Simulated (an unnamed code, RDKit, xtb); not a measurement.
# Isomers of C5H7F2NO, a sample narrowed down, part 2 of 2

A sample of isomers of C5H7F2NO is drawn. Aim: find which of them has the lowest free energy at 298.15 K, then its properties. The sample is small against all isomers, and the most stable one of this formula need not be in it.

xtb, the unnamed code and PySCF; isolated molecules. Earlier steps stand in the parts before.

### 10 c799b at MP2/def2-TZVPP

Input file input.yaml:

```yaml
basis:
  gaussian:
    orbitals: def2-TZVPP
crystal:
  periodic: [false, false, false]
  atoms:
    - symbol: C
      position_ang: [1.666885, 1.259745, -1.028693]
    - symbol: C
      position_ang: [1.136953, -0.018143, -1.687859]
    - symbol: C
      position_ang: [0.781059, -0.934475, -0.509532]
    - symbol: C
      position_ang: [0.949935, -2.412062, -0.786395]
    - symbol: C
      position_ang: [1.683463, -0.435754, 0.645811]
    - symbol: F
      position_ang: [2.230379, -2.684336, -1.169035]
    - symbol: F
      position_ang: [0.706113, -3.124221, 0.349855]
    - symbol: N
      position_ang: [1.909074, 0.948862, 0.283711]
    - symbol: O
      position_ang: [1.858970, 2.330750, -1.559805]
    - symbol: H
      position_ang: [1.954776, -0.441830, -2.294066]
    - symbol: H
      position_ang: [0.300475, 0.212610, -2.360966]
    - symbol: H
      position_ang: [-0.272920, -0.779022, -0.228714]
    - symbol: H
      position_ang: [0.275124, -2.782823, -1.577802]
    - symbol: H
      position_ang: [2.624226, -1.014270, 0.684584]
    - symbol: H
      position_ang: [1.187255, -0.531716, 1.623034]
    - symbol: H
      position_ang: [2.380330, 1.614999, 0.885059]
magnetization:
  spin_polarized: false
  initial_magnetization: 0
correlation:
  method: mp2
  frozen_orbitals: {H: 0, C: 1, O: 1, "N": 1, F: 1}
```

The run is started by

```sh
$ dft run input.yaml --threads 2 --pin off --max-ram 5220MiB --events-out events.jsonl --progress --plain --runs-dir runs
```

The log of the run:

```text
Warning: RAYON_NUM_THREADS=2 ignored (pool sized by the plan → 2); use --threads N
Functional definition: HF
  name "HF"
  exchange = exact_x
  correlation = 0
2336 factors; integrals over basis functions are off by at most 9.1e-4 eV
mean field evaluation 1: about -14193.3921 eV, gradient 5.4e1 eV
mean field evaluation 2: about -14193.8149 eV, gradient 5.4e1 eV
mean field evaluation 4: about -14199.9731 eV, gradient 6.4e0 eV
mean field evaluation 8: about -14200.1040 eV, gradient 6.0e-1 eV
mean field evaluation 16: about -14200.1064 eV, gradient 6.3e-6 eV
mean field -14200.10636185 eV, -521.8442836202 hartree, gradient 6.3e-6 eV, S^2 0.000000; 0 other end points of the search recorded, 0 dependent functions left out
9 core orbitals not correlated: weight in the atoms' cores, before any rotation towards them, 1.000 or more for the frozen orbitals, at most 0.000 for the correlated occupied ones
reference -14200.10636185 eV, -521.8442836202 hartree; 26, 26 occupied and 342, 342 virtual orbitals, 2336 factors
second order -47.45465708 eV of doubles, -0.00000000 eV of singles
Total energy: -14247.56101893 eV, -523.5882101019 hartree
```

It took 30 s on 2 threads of Arm Neoverse V2, shared host; peak memory 1.6 GiB.

### 11 c244a at CCSD(T)/def2-SVP

Input file input.yaml:

```yaml
crystal:
  periodic: [false, false, false]
  atoms:
    - symbol: C
      position_ang: [-1.103897, 0.892237, 0.554780]
    - symbol: C
      position_ang: [-1.479164, -1.279307, 0.314963]
    - symbol: C
      position_ang: [-0.964395, -0.793220, -1.071694]
    - symbol: C
      position_ang: [-2.103860, -0.720042, -2.068917]
    - symbol: C
      position_ang: [-0.407751, 0.606739, -0.753591]
    - symbol: F
      position_ang: [-2.575225, -1.970984, -2.327303]
    - symbol: F
      position_ang: [-1.669859, -0.194034, -3.248677]
    - symbol: "N"
      position_ang: [-1.681194, -0.084789, 1.130178]
    - symbol: O
      position_ang: [-1.054430, 2.133520, 1.049615]
    - symbol: H
      position_ang: [-1.519734, 2.115892, 1.902997]
    - symbol: H
      position_ang: [-0.741841, -1.941915, 0.801404]
    - symbol: H
      position_ang: [-2.409454, -1.863124, 0.229023]
    - symbol: H
      position_ang: [-0.211887, -1.467378, -1.506683]
    - symbol: H
      position_ang: [-2.948264, -0.103365, -1.709536]
    - symbol: H
      position_ang: [-0.618391, 1.362289, -1.524897]
    - symbol: H
      position_ang: [0.684334, 0.600381, -0.601255]
basis:
  gaussian:
    orbitals: def2-SVP
correlation:
  method: ccsd_t
  frozen_orbitals: {H: 0, C: 1, O: 1, "N": 1, F: 1}
```

The run is started by

```sh
$ dft run input.yaml --threads 2 --pin off --max-ram 5220MiB --events-out events.jsonl --progress --plain --runs-dir runs
```

The log of the run, shortened:

```text
Warning: RAYON_NUM_THREADS=2 ignored (pool sized by the plan → 2); use --threads N
[... 2 set-up lines as earlier in the session ...]
[...]
1623 factors; integrals over basis functions are off by at most 1.4e-3 eV
[...]
mean field -14182.69488854 eV, -521.2044237781 hartree, gradient 8.4e-6 eV, S^2 0.000000; 0 other end points of the search recorded, 0 dependent functions left out
9 core orbitals not correlated: weight in the atoms' cores, before any rotation towards them, 1.000 or more for the frozen orbitals, at most 0.000 for the correlated occupied ones
reference -14182.69488854 eV, -521.2044237781 hartree; 26, 26 occupied and 126, 126 virtual orbitals, 1623 factors
second order -37.61977245 eV of doubles, -0.00000000 eV of singles
cycle   1  -38.00062943 eV  change   -3.8e-1 eV  update   1.3e-1
[...]
cycle   9  -39.10267522 eV  change   -9.9e-6 eV  update   2.2e-5
perturbative correction -1.16484773 eV, -0.0428073644 hartree
Total energy: -14222.96241149 eV, -522.6842279522 hartree
```

Wall time 3 min (2 threads of Arm Neoverse V2, shared host); peak memory 2 GiB.

### 12 Free energies and the winner

Energies in kcal/mol from c799b; G adds the thermal terms to the CCSD(T)/def2-SVP + MP2/def2-TZVPP - MP2/def2-SVP energy. The columns left of the relaxed level are at the tight-binding geometries.

```tsv
label	SMILES	spin	GFN2-xTB	HF/STO-3G	r2SCAN-D4/def2-SVP	B3LYP-D3(BJ)/def2-SVP	HF/def2-SVP	MP2/def2-SVP	CCSD(T)/def2-SVP + MP2/def2-TZVPP - MP2/def2-SVP	G	share at equilibrium	T1
c799b	O=C1C[C@@H](C(F)F)CN1	singlet	0.0	0.0	0.0	0.0	0.0	0.0	0.0	0.0	100.0 %	0.013
c244a	OC1=NC[C@@H](C(F)F)C1	singlet	8.5	6.1	15.5	15.0	15.7	14.1	10.2	10.1	< 0.1 %	0.012
c966a	OC1=C[C@@H](C(F)F)CN1	singlet	22.1	25.3	29.0	28.3	29.2	28.9	24.6	23.9	< 0.1 %	0.011
```

Lowest found: c799b, `O=C1C[C@@H](C(F)F)CN1`, a singlet. Bond lengths: C1–C2 1.532 Å, C2–C3 1.535 Å, C3–C4 1.513 Å, C3–C5 1.549 Å, C4–F6 1.364 Å, C4–F7 1.363 Å, C1–N8 1.370 Å, C5–N8 1.449 Å, C1–O9 1.211 Å, C2–H10 1.103 Å, C2–H11 1.098 Å, C3–H12 1.102 Å, C4–H13 1.104 Å, C5–H14 1.105 Å, C5–H15 1.100 Å, N8–H16 1.014 Å. Some angles: C1–C2–C3 104.4°, C2–C1–N8 106.5°, C2–C1–O9 127.1°, N8–C1–O9 126.4°, C2–C3–C4 114.6°, C2–C3–C5 104.2°, C4–C3–C5 112.7°, C3–C4–F6 110.6°, C3–C4–F7 109.7°, F6–C4–F7 107.3°.

```xyz
16

C     1.6669    1.2597   -1.0287
C     1.1370   -0.0181   -1.6879
C     0.7811   -0.9345   -0.5095
C     0.9499   -2.4121   -0.7864
C     1.6835   -0.4358    0.6458
F     2.2304   -2.6843   -1.1690
F     0.7061   -3.1242    0.3499
N     1.9091    0.9489    0.2837
O     1.8590    2.3308   -1.5598
H     1.9548   -0.4418   -2.2941
H     0.3005    0.2126   -2.3610
H    -0.2729   -0.7790   -0.2287
H     0.2751   -2.7828   -1.5778
H     2.6242   -1.0143    0.6846
H     1.1873   -0.5317    1.6230
H     2.3803    1.6150    0.8851
```

### 13 Outcome

The summary covers parts 1 to 2.

| quantity | value |
| --- | --- |
| lowest structure found | O=C1C[C@@H](C(F)F)CN1, singlet |
| next finalist | OC1=NC[C@@H](C(F)F)C1, singlet, 10.1 kcal/mol higher in G |
| share at equilibrium, among the finalists | 100.0 % |
| funnel | 12 starts, 12 minima at GFN2-xTB, 8 screening runs, 3 relaxed, 3 ranked |

**Reading.** The search ends on `O=C1C[C@@H](C(F)F)CN1`. The margin of 10.1 kcal/mol over the next finalist is beyond the usual error of the last level; it says nothing of structures that weren't ranked. GFN2-xTB, HF/STO-3G, r2SCAN-D4/def2-SVP, B3LYP-D3(BJ)/def2-SVP, HF/def2-SVP and MP2/def2-SVP already put its bonding pattern lowest among the structures in one piece. 6 minima inside the window were never screened. The search is not exhaustive (a finite list of starts, one conformer a finalist), so a lower isomer can't be ruled out. Patterns outside the rules of the enumeration were met only by chance.
